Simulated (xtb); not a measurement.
# One shape, several levels: SnH2ClO2 (SMILES [OH][Sn]([OH])[Cl])

We compute a comparison of 3 runs (GFN2-xTB, GFN0-xTB, GFN1-xTB) of SnH2ClO2. 

The calculation is run with xtb 6.7.1.

10 further runs of the same task are left out: 10 set aside as unsound or not needed.

## (1) The system as given

SnH2ClO2 has 6 atoms, charge 0, and is taken as a doublet. SMILES: `[OH][Sn]([OH])[Cl]`. One bond was lengthened or shortened from a relaxed shape.

Bond lengths: O1–Sn2 1.969 Å, Sn2–O3 2.255 Å, Sn2–Cl4 2.349 Å, O1–H5 0.962 Å, O3–H6 0.964 Å. Angles: O1–Sn2–O3 101.9°, O1–Sn2–Cl4 109.1°, O3–Sn2–Cl4 108.0°, Sn2–O1–H5 114.3°, Sn2–O3–H6 110.7°.

## (2) Energy and forces at GFN2-xTB (run 1)

Contents of geom.xyz:

```xyz
6
start
O     -0.58012400     1.47996700    -0.40844700
Sn     0.23907600    -0.23873300    -0.90984700
O      1.25650000    -0.84790000     1.00770000
Cl    -1.46092400    -1.79763300    -1.35674700
H     -1.31542400     1.74586700    -0.96864700
H      1.37210000    -0.08780000     1.58920000
```

Launch:

```console
xtb geom.xyz -u 1 --gfn 2 --json --grad -P 1 > xtb.out 2> xtb.err
```

The log of the run:

```text
* xtb version 6.7.1
[...]
          :  # basis functions                  30          :
[...]
          :  # electrons                        25          :
[...]
          :  Hamiltonian                  GFN2-xTB          :
[...]
          :  net charge                          0          :
          :  unpaired electrons                  1          :
[...]
   *** convergence criteria satisfied after 19 iterations ***
[...]
         ::                     SUMMARY                     ::
         :::::::::::::::::::::::::::::::::::::::::::::::::::::
         :: total energy             -15.844047790970 Eh    ::
         :: gradient norm              0.054935309897 Eh/a0 ::
         :: HOMO-LUMO gap              6.574525479574 eV    ::
         ::.................................................::
         :: SCC energy               -15.879408976196 Eh    ::
         :: -> isotropic ES            0.033160985114 Eh    ::
         :: -> anisotropic ES         -0.000936832772 Eh    ::
         :: -> anisotropic XC         -0.001764325743 Eh    ::
         :: -> dispersion             -0.003534105775 Eh    ::
         :: repulsion energy           0.035361185226 Eh    ::
         :: add. restraining           0.000000000000 Eh    ::
         :: total charge               0.000000000044 e     ::
         :::::::::::::::::::::::::::::::::::::::::::::::::::::
[...]
        13        1.0000           -0.4078265             -11.0975 (HOMO)
        14                         -0.1662171              -4.5230 (LUMO)
[...]
          | TOTAL ENERGY              -15.844047790970 Eh   |
          | GRADIENT NORM               0.054935309897 Eh/α |
          | HOMO-LUMO GAP               6.574525479574 eV   |
           -------------------------------------------------
[...]
```

Standard error:

```text
normal termination of xtb
```

Wall time 0.051 s (1 thread of Intel Xeon Platinum 8259CL at 2.50GHz (Skylake/Cascade Lake), shared host).

## (3) Energy and gradient at GFN0-xTB (run 2)

Contents of struc.xyz:

```xyz
6

O     -0.580124     1.479967    -0.408447
Sn     0.239076    -0.238733    -0.909847
O      1.256500    -0.847900     1.007700
Cl    -1.460924    -1.797633    -1.356747
H     -1.315424     1.745867    -0.968647
H      1.372100    -0.087800     1.589200
```

Launch:

```console
xtb struc.xyz --grad --gfn 0 -u 1 --parallel 1 > xtb.out
```

The log of the run:

```text
* xtb version 6.7.1
[...]
          :  # basis functions                  32          :
[...]
          :  # electrons                        25          :
[...]
 Zeroth order Hamiltonian       ...        0 min,  0.000 sec ( 14.047%)
[...]
         ::                     SUMMARY                     ::
         :::::::::::::::::::::::::::::::::::::::::::::::::::::
         :: total energy             -14.222628003373 Eh    ::
         :: gradient norm              0.033888715994 Eh/a0 ::
         :: HOMO-LUMO gap              4.465679093378 eV    ::
         ::.................................................::
         :: H0 energy                -14.149348944568 Eh    ::
         :: repulsion energy           0.040438399735 Eh    ::
         :: electrostat energy        -0.112374656580 Eh    ::
         :: -> Gsolv                   0.000000000000 Eh    ::
         ::    -> Gsasa                0.000000000000 Eh    ::
         ::    -> Gshift               0.000000000000 Eh    ::
         :: dispersion energy         -0.001342801961 Eh    ::
         :: short-range corr.          0.000000000000 Eh    ::
         :: add. restraining           0.000000000000 Eh    ::
         :: total charge               0.000000000000 e     ::
         :::::::::::::::::::::::::::::::::::::::::::::::::::::
[...]
        13        1.0000           -0.3884540             -10.5704 (HOMO)
        14                         -0.2243433              -6.1047 (LUMO)
[...]
          | TOTAL ENERGY              -14.222628003373 Eh   |
          | GRADIENT NORM               0.033888715994 Eh/α |
          | HOMO-LUMO GAP               4.465679093378 eV   |
           -------------------------------------------------
[...]
```

Standard error:

```text
normal termination of xtb
```

Wall time 0.038 s (1 thread of Intel Xeon Platinum 8259CL at 2.50GHz (Skylake/Cascade Lake), shared host).

## (4) Energy and gradient at GFN1-xTB (run 3)

Contents of detailed.inp:

```
$chrg 0
$spin 1
$end
```

Contents of mol.coord:

```
$coord
     -1.096275478322      2.796732303484     -0.771852966425  o
      0.451788162971     -0.451139986910     -1.719361645312  sn
      2.374440875592     -1.602298781070      1.904277015785  o
     -2.760746248893     -3.397034042589     -2.563880250408  cl
     -2.485791097760      3.299210480022     -1.830477541440  h
      2.592893215599     -0.165917953742      3.003152757255  h
$end
```

Launch:

```console
xtb mol.coord --gfn 1 --grad -I detailed.inp > run.log 2> xtb.err
```

The log of the run:

```text
* xtb version 6.7.1
[...]
          :  # basis functions                  32          :
[...]
          :  # electrons                        25          :
[...]
          :  Hamiltonian                  GFN1-xTB          :
[...]
          :  net charge                          0          :
          :  unpaired electrons                  1          :
[...]
   *** convergence criteria satisfied after 11 iterations ***
[...]
         ::                     SUMMARY                     ::
         :::::::::::::::::::::::::::::::::::::::::::::::::::::
         :: total energy             -17.225857459135 Eh    ::
         :: gradient norm              0.067337766064 Eh/a0 ::
         :: HOMO-LUMO gap              6.603361287987 eV    ::
         ::.................................................::
         :: SCC energy               -17.266468250699 Eh    ::
         :: -> electrostatic           0.097996752776 Eh    ::
         :: repulsion energy           0.042344552190 Eh    ::
         :: dispersion energy         -0.001733760626 Eh    ::
         :: halogen bond corr.         0.000000000000 Eh    ::
         :: add. restraining           0.000000000000 Eh    ::
         :: total charge               0.000000000007 e     ::
         :::::::::::::::::::::::::::::::::::::::::::::::::::::
[...]
        13        1.0000           -0.4403133             -11.9815 (HOMO)
        14                         -0.1976443              -5.3782 (LUMO)
[...]
          | TOTAL ENERGY              -17.225857459135 Eh   |
          | GRADIENT NORM               0.067337766064 Eh/α |
          | HOMO-LUMO GAP               6.603361287987 eV   |
           -------------------------------------------------
[...]
```

Standard error:

```text
normal termination of xtb
```

Run time: 0.042 s. Hardware: 1 thread of Intel Xeon Platinum 8259CL at 2.50GHz (Skylake/Cascade Lake), shared host.

## (5) Overview of the runs

| run | level | energy (Eh) | dipole moment (D) | HOMO energy (eV) | LUMO energy (eV) | wall time |
| --- | --- | --- | --- | --- | --- | --- |
| 1 | GFN2-xTB | -15.844048 | 3.71 | -11.10 | -4.52 | 0.051 s |
| 2 | GFN0-xTB | -14.222628 | 4.49 | -10.57 | -6.10 | 0.038 s |
| 3 | GFN1-xTB | -17.225857 | 4.54 | -11.98 | -5.38 | 0.042 s |

## (6) Results

| quantity | value |
| --- | --- |
| run 3: total energy | -17.22586 Eh |
| run 3: dipole moment | 4.54 D |
| run 3: HOMO energy (partly filled) | -11.98 eV |
| run 3: LUMO energy | -5.38 eV |
| run 3: dispersion energy | -4.55 kJ/mol |
| run 3: largest force on an atom | 2.584 eV/Å |

What this shows: The dipole moment (its size) runs from 3.71 D (GFN2-xTB) to 4.54 D (GFN1-xTB). Force-field and semi-empirical energies have zeros of their own, so their totals don't compare. All runs together took 0.13 s, the longest 0.051 s.
